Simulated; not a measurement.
# OF2: a trial structure relaxed, part 2 of 3

Where does OF2 go from the start given, Cu2Sb type (P4/nmm, No. 129)?

DFT PBE, scalar-relativistic, plane waves, PAW. Earlier steps stand in the parts before.

### 4 Relaxing cell and atoms

input.yaml reads:

```yaml
crystal:
  lattice:
    - [3.1785229054, 0.0, 0.0]
    - [0.0, 3.1785229054, 0.0]
    - [0.0, 0.0, 7.7568206759]
  atoms:
    - { symbol: O, position: [0.0, 0.5, 0.6300285357], spin: 2.18 }
    - { symbol: O, position: [0.5, 0.0, 0.3699714643], spin: 2.18 }
    - { symbol: F, position: [0.0, 0.0, 0.0], spin: 0.92 }
    - { symbol: F, position: [0.5, 0.5, 0.0], spin: 0.92 }
    - { symbol: F, position: [0.0, 0.5, 0.3697928454], spin: 0.92 }
    - { symbol: F, position: [0.5, 0.0, 0.6302071546], spin: 0.92 }
basis:
  ecutwfc: 420
kpoints:
  mp_grid: { grid: [12, 12, 6] }
hamiltonian:
  xc: pbe
scf:
  occupations: { method: gaussian, width: 0.1 }
output:
  forces: true
  stress: true
  eigenvalues: true
  populations: true
magnetization:
  spin_polarized: true
relax:
  adjacent_minimum: "off"
  f_tol: 0.01
  max_steps: 80
  cell: { stress_tol: 0.05 }
```

Started as:

```
$ dft run input.yaml --threads 1 --pin off --max-ram 2560MiB --backend cpu --events-out ev --progress --plain --runs-dir out
```

Standard output:

```text
Warning: RAYON_NUM_THREADS=1 ignored (pool sized by the plan → 1); use --threads N
Engine: dft, aarch64-unknown-linux-gnu
Pseudopotentials: kind: paw
Pseudopotential: O, paw, valence charge 6, recommended cutoff 420 eV (normal), O.paw
Pseudopotential: F, paw, valence charge 7, recommended cutoff 420 eV (normal), F.paw
Functional definition: PBE
  parameter kappa = 0.804
  parameter beta = 0.06672455060314922
  exchange = pbe_x(kappa = kappa, mu = beta*pi^2/3)
  correlation = pbe_c(beta = beta)
Crystal: 6 atoms, lattice volume = 78.367 Å³
Basis set: ecut = 420 eV, 1529 PW (Γ), exchange–correlation on 48×48×108 points (8 copies of the dense FFT grid, shifted against one another)
Bands: 31, of which v1, the nominal top of the filled ones, is band 20 counted from 1 (19 counted from 0)
Symmetry: 16 space group operations
Space group: P4/nmm (ITA 129), of the structure as read, at distance tolerance 4.3e-5 Å
Magnetic group: BNS 129.411 (UNI 1071), of the structure as read, at distance tolerance 4.3e-5 Å
k-points: 112 of 864
Non-local potential: O, projectors of the file, l = 0: 2, l = 1: 2, l = 2: 1
Non-local potential: F, projectors of the file, l = 0: 2, l = 1: 2, l = 2: 1
PAW form: soft (Blöchl's): semilocal exchange-correlation on the pseudo side does not see the compensation charge
PAW one-centre angular grid: O, 110 points (default); XC on 64 Gauss nodes
PAW one-centre angular grid: F, 110 points (default); XC on 64 Gauss nodes
Starting moments: Σ|m| = 8.04 μB on 6 of 6 sites
Initial wavefunctions: pseudopotential atomic-orbital guess
Functional: x = pbe(κ = 0.804, μ = 0.2195149727645171), c = pbe(β = 0.06672455060314922)
SCF iter   1: F=—  HF=-4347.701913 eV  |F-HF|=—  |Δ(HF+E_count)|=         —  Δρ=9.92e-2 (↑3.51e-2 ↓9.92e-2)  dr2=1.88e1  dr2_m=1.43e0  M=6.049 μB ∫|m|=6.094 μB  β_m=0.30  ethr=3.10e-3  ⟨swp⟩=6.1  Hψ=27940  notcnv=0  defer=13
preconditioner: auto → none  [metal: Δε(μ)=0.014 eV  Ē_g=18.375 eV  σ=0.100 eV  W_gap=0.08  n_scr=18 (ndim 8)  ℏωp=26.5 eV  f_vac=0.158  D(μ)=5.08/eV (n_scr^D=56)  sad-step TF]
SCF iter   2: F=—  HF=-4346.326004 eV  |F-HF|=—  |Δ(HF+E_count)|=    1.38e0  Δρ=4.02e-2 (↑3.28e-2 ↓4.02e-2)  dr2=1.01e0  dr2_m=4.73e-1  M=7.598 μB ∫|m|=7.606 μB  β_m=1.00  ethr=3.10e-3  ⟨swp⟩=2.4  Hψ=14390  notcnv=0  defer=571
SCF iter   3: F=—  HF=-4346.298276 eV  |F-HF|=—  |Δ(HF+E_count)|=   2.77e-2  Δρ=2.42e-2 (↑2.20e-2 ↓2.42e-2)  dr2=1.87e0  dr2_m=5.57e-2  M=7.110 μB ∫|m|=7.152 μB  β_m=0.30  ethr=2.51e-3  ⟨swp⟩=2.5  Hψ=12885  notcnv=0  defer=570
SCF iter   4: F=—  HF=-4346.436648 eV  |F-HF|=—  |Δ(HF+E_count)|=   1.38e-1  Δρ=2.61e-2 (↑1.64e-2 ↓2.61e-2)  dr2=9.20e-1  dr2_m=1.29e-1  M=7.850 μB ∫|m|=7.874 μB  β_m=0.30  ethr=2.51e-3  ⟨swp⟩=2.1  Hψ=9547  notcnv=0  defer=500
SCF iter   5: F=—  HF=-4346.435148 eV  |F-HF|=—  |Δ(HF+E_count)|=   1.50e-3  Δρ=1.86e-2 (↑1.25e-2 ↓1.86e-2)  dr2=4.76e-1  dr2_m=1.35e-1  M=7.997 μB ∫|m|=8.022 μB  β_m=1.00  ethr=2.30e-3  ⟨swp⟩=2.0  Hψ=10217  notcnv=0  defer=492
SCF iter   6: F=—  HF=-4346.357097 eV  |F-HF|=—  |Δ(HF+E_count)|=   7.81e-2  Δρ=5.28e-3 (↑5.28e-3 ↓4.79e-3)  dr2=1.39e-1  dr2_m=2.86e-3  M=7.940 μB ∫|m|=7.972 μB  β_m=0.30  ethr=1.19e-3  ⟨swp⟩=2.0  Hψ=8156  notcnv=0  defer=495
SCF iter   7: F=—  HF=-4346.401378 eV  |F-HF|=—  |Δ(HF+E_count)|=   4.43e-2  Δρ=1.61e-2 (↑1.02e-2 ↓1.61e-2)  dr2=3.40e-1  dr2_m=7.57e-2  M=7.477 μB ∫|m|=7.525 μB  β_m=0.30  ethr=3.47e-4  ⟨swp⟩=1.9  Hψ=9366  notcnv=0  defer=504
SCF iter   8: F=—  HF=-4346.425844 eV  |F-HF|=—  |Δ(HF+E_count)|=   2.45e-2  Δρ=7.87e-3 (↑6.87e-3 ↓7.87e-3)  dr2=2.58e-1  dr2_m=1.44e-2  M=7.996 μB ∫|m|=8.029 μB  β_m=1.00  ethr=3.47e-4  ⟨swp⟩=2.0  Hψ=8012  notcnv=0  defer=504
SCF iter   9: F=—  HF=-4346.417537 eV  |F-HF|=—  |Δ(HF+E_count)|=   8.31e-3  Δρ=5.93e-3 (↑5.93e-3 ↓4.90e-3)  dr2=1.99e-1  dr2_m=5.95e-4  M=7.980 μB ∫|m|=8.015 μB  β_m=0.30  ethr=3.47e-4  ⟨swp⟩=1.0  Hψ=8727  notcnv=0  defer=491
SCF iter  10: F=—  HF=-4346.419487 eV  |F-HF|=—  |Δ(HF+E_count)|=   1.95e-3  Δρ=1.21e-2 (↑8.58e-3 ↓1.21e-2)  dr2=1.80e-1  dr2_m=5.84e-2  M=7.552 μB ∫|m|=7.600 μB  β_m=0.30  ethr=3.47e-4  ⟨swp⟩=2.0  Hψ=7239  notcnv=0  defer=491
SCF iter  11: F=—  HF=-4346.415779 eV  |F-HF|=—  |Δ(HF+E_count)|=   3.71e-3  Δρ=3.64e-3 (↑2.65e-3 ↓3.64e-3)  dr2=9.68e-3  dr2_m=6.02e-3  M=7.711 μB ∫|m|=7.752 μB  β_m=1.00  ethr=3.47e-4  ⟨swp⟩=1.0  Hψ=8736  notcnv=0  defer=503
SCF iter  12: F=—  HF=-4346.418356 eV  |F-HF|=—  |Δ(HF+E_count)|=   2.58e-3  Δρ=9.24e-4 (↑9.24e-4 ↓8.77e-4)  dr2=2.97e-3  dr2_m=1.42e-4  M=7.729 μB ∫|m|=7.769 μB  β_m=1.00  ethr=2.42e-5  ⟨swp⟩=1.0  Hψ=6395  notcnv=0  defer=503
SCF iter  13: F=—  HF=-4346.421369 eV  |F-HF|=—  |Δ(HF+E_count)|=   3.01e-3  Δρ=4.92e-3 (↑3.50e-3 ↓4.92e-3)  dr2=4.47e-2  dr2_m=6.50e-3  M=7.860 μB ∫|m|=7.898 μB  β_m=1.00  ethr=7.43e-6  ⟨swp⟩=2.0  Hψ=8175  notcnv=0  defer=503
SCF iter  14: F=—  HF=-4346.417926 eV  |F-HF|=—  |Δ(HF+E_count)|=   3.44e-3  Δρ=1.71e-3 (↑1.71e-3 ↓9.91e-4)  dr2=4.52e-3  dr2_m=9.41e-4  M=7.795 μB ∫|m|=7.835 μB  β_m=0.30  ethr=7.43e-6  ⟨swp⟩=2.0  Hψ=10303  notcnv=0  defer=503
SCF iter  15: F=—  HF=-4346.418368 eV  |F-HF|=—  |Δ(HF+E_count)|=   4.43e-4  Δρ=1.43e-3 (↑1.43e-3 ↓1.28e-3)  dr2=3.36e-4  dr2_m=1.29e-3  M=7.770 μB ∫|m|=7.811 μB  β_m=0.30  ethr=7.43e-6  ⟨swp⟩=1.0  Hψ=7002  notcnv=0  defer=503
Mixer restart at iter 15: flushing history
spin-set hold released at iteration 15 (site moments contracting): the magnetisation degrees of freedom join the quasi-Newton model from the next iteration; the mixer history was flushed
SCF iter  16: F=—  HF=-4346.419182 eV  |F-HF|=—  |Δ(HF+E_count)|=   8.13e-4  Δρ=2.77e-3 (↑2.04e-3 ↓2.77e-3)  dr2=8.01e-3  dr2_m=3.30e-3  M=7.716 μB ∫|m|=7.758 μB  β_m=0.35  ethr=8.39e-7  ⟨swp⟩=2.3  Hψ=9800  notcnv=0  defer=503  recentre
SCF iter  17: F=—  HF=-4346.418873 eV  |F-HF|=—  |Δ(HF+E_count)|=   3.08e-4  Δρ=1.27e-3 (↑1.04e-3 ↓1.27e-3)  dr2=1.26e-4  dr2_m=9.45e-4  M=7.755 μB ∫|m|=7.796 μB  β_m=0.22  ethr=8.39e-7  ⟨swp⟩=1.2  Hψ=7652  notcnv=0  defer=509
SCF iter  18: F=—  HF=-4346.419087 eV  |F-HF|=—  |Δ(HF+E_count)|=   2.14e-4  Δρ=1.09e-3 (↑8.90e-4 ↓1.09e-3)  dr2=7.95e-4  dr2_m=5.22e-4  M=7.757 μB ∫|m|=7.798 μB  β_m=0.37  ethr=3.16e-7  ⟨swp⟩=2.1  Hψ=10215  notcnv=0  defer=509
SCF iter  19: F=—  HF=-4346.419235 eV  |F-HF|=—  |Δ(HF+E_count)|=   1.48e-4  Δρ=2.87e-4 (↑1.70e-4 ↓2.87e-4)  dr2=2.48e-5  dr2_m=3.03e-5  M=7.757 μB ∫|m|=7.798 μB  β_m=0.67  ethr=3.16e-7  ⟨swp⟩=2.0  Hψ=10649  notcnv=0  defer=509
SCF iter  20: F=—  HF=-4346.419778 eV  |F-HF|=—  |Δ(HF+E_count)|=   5.43e-4  Δρ=6.14e-5 (↑3.29e-5 ↓6.14e-5)  dr2=6.78e-7  dr2_m=1.34e-6  M=7.758 μB ∫|m|=7.798 μB  β_m=0.84  ethr=6.21e-8  ⟨swp⟩=2.0  Hψ=10311  notcnv=0  defer=509
SCF iter  21: F=—  HF=-4346.419779 eV  |F-HF|=—  |Δ(HF+E_count)|=   6.98e-7  Δρ=2.62e-5 (↑6.81e-6 ↓2.62e-5)  dr2=5.57e-7  dr2_m=9.89e-8  M=7.758 μB ∫|m|=7.799 μB  β_m=0.78  ethr=1.69e-9  ⟨swp⟩=2.1  Hψ=10407  notcnv=0  defer=509
SCF iter  22: F=-4346.419779 eV  HF=-4346.419779 eV  |F-HF|=2.57e-8  |Δ(HF+E_count)|=   7.17e-8  Δρ=5.22e-6 (↑2.70e-6 ↓5.22e-6)  dr2=3.02e-8  dr2_m=3.65e-9  M=7.758 μB ∫|m|=7.799 μB  ethr=2.50e-10  ⟨swp⟩=7.4  Hψ=27416  notcnv=0
SCF 1 converged in 22 iterations: F = -4346.419779 eV  dr2 = 3.02e-8
relax step   1: F+E_penalty+E_count = -4346.41977908 eV  Δ(F+E_penalty+E_count) = +0.000e0 eV  max|allowed force component| = 9.664e-3 eV/Å  Δτ_max = 0.0000 Å  P = +0.011 GPa  Ω = 78.367 Å³  (22 SCF iters, dr2 threshold 1.00e-7 eV, accepted)
[... from here on, the SCF cycles and remarks between the steps are left out ...]
relax step   2: F+E_penalty+E_count = -4346.41702453 eV  Δ(F+E_penalty+E_count) = +2.755e-3 eV  max|allowed force component| = 3.514e-3 eV/Å  Δτ_max = 0.0073 Å  P = -0.041 GPa  Ω = 78.825 Å³  energy of the carried Pulay correction = -3.226e-3 eV  (8 SCF iters, dr2 threshold 7.70e-8 eV, accepted)
relax step   3: F+E_penalty+E_count = -4346.41700701 eV  Δ(F+E_penalty+E_count) = +1.752e-5 eV  max|allowed force component| = 2.163e-3 eV/Å  Δτ_max = 0.0015 Å  P = +0.001 GPa  Ω = 78.824 Å³  energy of the carried Pulay correction = -3.264e-3 eV  (6 SCF iters, dr2 threshold 9.93e-9 eV, accepted)
relax step   4: F+E_penalty+E_count = -4346.42061535 eV  Δ(F+E_penalty+E_count) = -3.608e-3 eV  max|allowed force component| = 2.304e-3 eV/Å  Δτ_max = 0.0000 Å  P = +0.085 GPa  Ω = 78.824 Å³  stress off target by 1.88e-1 GPa  SCF on the basis re-selected at this cell (its energy is not comparable with the rows above)  (14 SCF iters)
relax step   5: F+E_penalty+E_count = -4346.41796490 eV  Δ(F+E_penalty+E_count) = +2.650e-3 eV  max|allowed force component| = 1.523e-3 eV/Å  Δτ_max = 0.0071 Å  P = -0.004 GPa  Ω = 79.241 Å³  energy of the carried Pulay correction = -2.895e-3 eV  (8 SCF iters, dr2 threshold 8.80e-8 eV, accepted)
relax step   6: F+E_penalty+E_count = -4346.42108927 eV  Δ(F+E_penalty+E_count) = -3.124e-3 eV  max|allowed force component| = 1.623e-3 eV/Å  Δτ_max = 0.0000 Å  P = +0.070 GPa  Ω = 79.241 Å³  stress off target by 1.35e-1 GPa  SCF on the basis re-selected at this cell (its energy is not comparable with the rows above)  (15 SCF iters)
relax step   7: F+E_penalty+E_count = -4346.41893473 eV  Δ(F+E_penalty+E_count) = +2.155e-3 eV  max|allowed force component| = 1.016e-3 eV/Å  Δτ_max = 0.0078 Å  P = +0.033 GPa  Ω = 79.577 Å³  energy of the carried Pulay correction = -2.347e-3 eV  (8 SCF iters, dr2 threshold 4.57e-8 eV, accepted)
relax step   8: F+E_penalty+E_count = -4346.41787964 eV  Δ(F+E_penalty+E_count) = +1.055e-3 eV  max|allowed force component| = 6.637e-4 eV/Å  Δτ_max = 0.0041 Å  P = -0.000 GPa  Ω = 79.731 Å³  energy of the carried Pulay correction = -3.423e-3 eV  (11 SCF iters, accepted)
relax step   9: F+E_penalty+E_count = -4346.42137641 eV  Δ(F+E_penalty+E_count) = -3.497e-3 eV  max|allowed force component| = 6.081e-4 eV/Å  Δτ_max = 0.0000 Å  P = +0.040 GPa  Ω = 79.731 Å³  stress off target by 9.69e-2 GPa  SCF on the basis re-selected at this cell (its energy is not comparable with the rows above)  (11 SCF iters)
relax step  10: F+E_penalty+E_count = -4346.41929654 eV  Δ(F+E_penalty+E_count) = +2.080e-3 eV  max|allowed force component| = 9.640e-4 eV/Å  Δτ_max = 0.0076 Å  P = +0.016 GPa  Ω = 80.046 Å³  energy of the carried Pulay correction = -2.195e-3 eV  (8 SCF iters, dr2 threshold 2.35e-8 eV, accepted)
relax step  11: F+E_penalty+E_count = -4346.42155399 eV  Δ(F+E_penalty+E_count) = -2.257e-3 eV  max|allowed force component| = 1.066e-3 eV/Å  Δτ_max = 0.0000 Å  P = +0.031 GPa  Ω = 80.046 Å³  stress off target by 8.42e-2 GPa  SCF on the basis re-selected at this cell (its energy is not comparable with the rows above)  (14 SCF iters)
relax step  12: F+E_penalty+E_count = -4346.41956152 eV  Δ(F+E_penalty+E_count) = +1.992e-3 eV  max|allowed force component| = 7.792e-4 eV/Å  Δτ_max = 0.0054 Å  P = +0.003 GPa  Ω = 80.343 Å³  energy of the carried Pulay correction = -2.064e-3 eV  (8 SCF iters, dr2 threshold 1.77e-8 eV, accepted)
relax step  13: F+E_penalty+E_count = -4346.42165622 eV  Δ(F+E_penalty+E_count) = -2.095e-3 eV  max|allowed force component| = 8.551e-4 eV/Å  Δτ_max = 0.0000 Å  P = +0.017 GPa  Ω = 80.343 Å³  stress off target by 6.08e-2 GPa  SCF on the basis re-selected at this cell (its energy is not comparable with the rows above)  (10 SCF iters)
relax step  14: F+E_penalty+E_count = -4346.42023751 eV  Δ(F+E_penalty+E_count) = +1.419e-3 eV  max|allowed force component| = 4.794e-4 eV/Å  Δτ_max = 0.0037 Å  P = +0.001 GPa  Ω = 80.553 Å³  energy of the carried Pulay correction = -1.456e-3 eV  (8 SCF iters, dr2 threshold 9.24e-9 eV, accepted)
relax step  15: F+E_penalty+E_count = -4346.42175426 eV  Δ(F+E_penalty+E_count) = -1.517e-3 eV  max|allowed force component| = 5.267e-4 eV/Å  Δτ_max = 0.0000 Å  P = +0.011 GPa  Ω = 80.553 Å³  stress off target by 4.37e-2 GPa  SCF on the basis re-selected at this cell (its energy is not comparable with the rows above)  (10 SCF iters)
basis re-selected at this cell: Δ(F+E_penalty+E_count) = -1.517e-3 eV, ΔP = +0.010 GPa vs the last step (what re-selecting the basis moved, of the pressure what is left beyond the Pulay correction that the steps carried, after the strain that the cell walked since its last selection, with what the two solves' SCF thresholds leave and, on support functions, any second-order correction that the steps lacked; it is no measure of the basis error at this ecutwfc). This SCF's stress stands 4.37e-2 GPa from its target on what of the cell is left free (relax.cell.stress_tol is 5.00e-2 GPa) and its largest allowed force component is 5.27e-4 eV/Å (relax.f_tol is 1.00e-2 eV/Å): within both
SCF converged after 10 iterations
Magnetization: 7.7825 μB (23.8912 up, 16.1088 down)
Absolute magnetization: 7.8232 μB (∫|ρ↑−ρ↓|, with the PAW one-centre terms)
Spin contamination: 0.0221 ħ² per cell (⟨S²⟩ above its minimum at these occupations)
Per-site moments (μB) at R_I (Å): [(1.983713884893282, 0.8323108762042487), (1.9837138848932805, 0.8323108762042479), (0.9450233368758689, 0.9268209837741667), (0.9450233368758687, 0.9268209837741667), (0.7245346564239016, 0.8323108762042487), (0.724534656423901, 0.8323108762042479)]
Free energy (F): -4346.421754 eV
Harris-Foulkes:  -4346.421754 eV  (|F-HF|=0.00e0)
Internal energy: -4346.408582 eV  (E = F + TS)
E sigma→0 (E₀):  -4346.415168 eV
Entropy (-TS):   -0.013172 eV (-2.195 meV/atom)
Fermi energy:    -2.192147 eV
--- Per-component energies (eV) ---
  E_band       = -367.648185
  E_kinetic    = 1129.715665
  E_local      = -3279.736122  (includes V_loc(G=0)·N_el)
  E_nonlocal   = 397.399996
  E_hartree    = 1143.864543
  E_xc         = -450.862405
  E_vxc        = -575.871507  (∫ρ·V_xc dr)
  E_paw        = -1110.496094  (= ΣΔE_a)
  E_vpaw       = -326.897558  (= ΣTr[D̂ρ^β])
  E_aug_tail   = 0.012294  (compensation charges beyond the density's cutoff)
  E_ewald      = -2176.306459
  E_smearing   = -0.013172  (= −TS)
  E_closure    = -0.000000  (closes the sum)
  Σ components = -4346.421754   (vs F -4346.421754, Δ=0.00e0)
--- Forces (eV/Å), atoms counted from 1 ---
  atom   1  O      0.00000000     0.00000000     0.00052670
  atom   2  O      0.00000000     0.00000000    -0.00052670
  atom   3  F     -0.00000000     0.00000000    -0.00000000
  atom   4  F     -0.00000000     0.00000000     0.00000000
  atom   5  F      0.00000000     0.00000000    -0.00042416
  atom   6  F      0.00000000     0.00000000     0.00042416
  max |Σ_I F_I| component: 1.63e-19 eV/Å
--- Stress (GPa, compression-positive) ---
       -0.005728       0.000000       0.000000
        0.000000      -0.005728       0.000000
        0.000000       0.000000       0.043711
  P = ⅓ Tr σ = 0.0108 GPa (0.108 kbar)
--- Band table (eV; the first three rows and the last of 224) ---
  k-point 0 ↑: bands = ["-24.1238", "-23.8902", "-23.1086", "-22.3170", "-20.0830", "-19.5478", "-6.9879", "-6.3776", "-6.3776", "-5.7226", "-5.7226", "-5.5509", "-5.5509", "-5.1592", "-4.7535", "-3.4015", "-3.0568", "-3.0463", "-3.0463", "-2.9140", "-2.9140", "-2.4742", "-2.4742", "-2.3618", "8.0067", "10.2137", "12.3424", "13.5751", "16.2647", "16.7645", "17.2861"]
[... 3 lines left out ...]
--- Relaxed structure (9 steps of the walk, 9 accepted, 6 SCFs on fresh bases) ---
  F+E_penalty+E_count = -4346.42175426 eV   max|allowed force component| = 5.267e-4 eV/Å   (the final SCF, on the basis selected at the relaxed cell)
  cell:  # Å, volume = 80.5529 Å³
    - [3.1775098306555165, 8.940621325171511e-36, 0.0]
    - [8.940621325171511e-36, 3.1775098306555165, 0.0]
    - [0.0, 0.0, 7.978245559519022]
  atoms:
    - { symbol: O, position: [-1.8794460410305232e-35, 0.5, 0.6243472757615348] }
    - { symbol: O, position: [0.5, -7.051312708051029e-37, 0.3756527242384654] }
    - { symbol: F, position: [3.242617648121926e-35, 2.8747659502054176e-36, -5.125048176157467e-20] }
    - { symbol: F, position: [0.5, 0.5, -5.125048176157467e-20] }
    - { symbol: F, position: [-1.4763377795737598e-35, 0.5, 0.37144413794756603] }
    - { symbol: F, position: [0.5, -1.2968498197324615e-36, 0.6285558620524341] }
--- Löwdin populations: 6 sites ---
  site symbol       q [e]    m [muB]
     0      O      5.7418     2.1958
     1      O      5.7418     2.1958
     2      F      7.0444     0.9532
     3      F      7.0444     0.9532
     4      F      7.1954     0.7343
     5      F      7.1954     0.7343
  spilling = 0.000918 (of n_electrons = 40.000000)
```

Wall time 8 min (1 thread of Arm Neoverse V2, shared host); peak memory 0.59 GiB.

The steps of the relaxation:

| step | energy from step 1 (eV/cell) | largest force component (eV/Å) | pressure (GPa) | volume (Å³) |
| --- | --- | --- | --- | --- |
| 1 | 0.0000 | 0.0097 | 0.01 | 78.37 |
| 2 | 0.0028 | 0.0035 | -0.04 | 78.83 |
| 3 | 0.0028 | 0.0022 | 0.00 | 78.82 |
| 4 | -0.0008 | 0.0023 | 0.08 | 78.82 |
| 5 | 0.0018 | 0.0015 | 0.00 | 79.24 |
| 6 | -0.0013 | 0.0016 | 0.07 | 79.24 |
| 7 | 0.0008 | 0.0010 | 0.03 | 79.58 |
| 8 | 0.0019 | 0.0007 | 0.00 | 79.73 |
| 9 | -0.0016 | 0.0006 | 0.04 | 79.73 |
| 10 | 0.0005 | 0.0010 | 0.02 | 80.05 |
| 11 | -0.0018 | 0.0011 | 0.03 | 80.05 |
| 12 | 0.0002 | 0.0008 | 0.00 | 80.34 |
| 13 | -0.0019 | 0.0009 | 0.02 | 80.34 |
| 14 | -0.0005 | 0.0005 | 0.00 | 80.55 |
| 15 | -0.0020 | 0.0005 | 0.01 | 80.55 |

Step 1 is the start. Steps 4, 6, 9, 11, 13, 15 each repeat the geometry before them on a plane-wave basis chosen anew, so the energy can jump there without any move. The walk judges its steps with a correction for the finite basis (Pulay term) that this column leaves out, so accepted steps can climb here and lower ones be refused.

|  | before | after | change |
| --- | --- | --- | --- |
| a (Å) | 3.179 | 3.178 | 0.0 % |
| b (Å) | 3.179 | 3.178 | 0.0 % |
| c (Å) | 7.757 | 7.978 | +2.9 % |
| volume (Å³/atom) | 13.06 | 13.43 | +2.8 % |
| shortest distance (Å) | 2.019 | 2.018 | 0.0 % |
| space group (0.01 Å) | P4/nmm | P4/nmm | same |

The run keeps the 16 symmetry operations of the start, so it could not have lowered the symmetry.

Site by site:

| atom | moment in the atom's sphere (μB) | Löwdin electrons |
| --- | --- | --- |
| O1 | 1.98 | 5.74 |
| O2 | 1.98 | 5.74 |
| F3 | 0.95 | 7.04 |
| F4 | 0.95 | 7.04 |
| F5 | 0.72 | 7.20 |
| F6 | 0.72 | 7.20 |

[end of part 2 of 3]
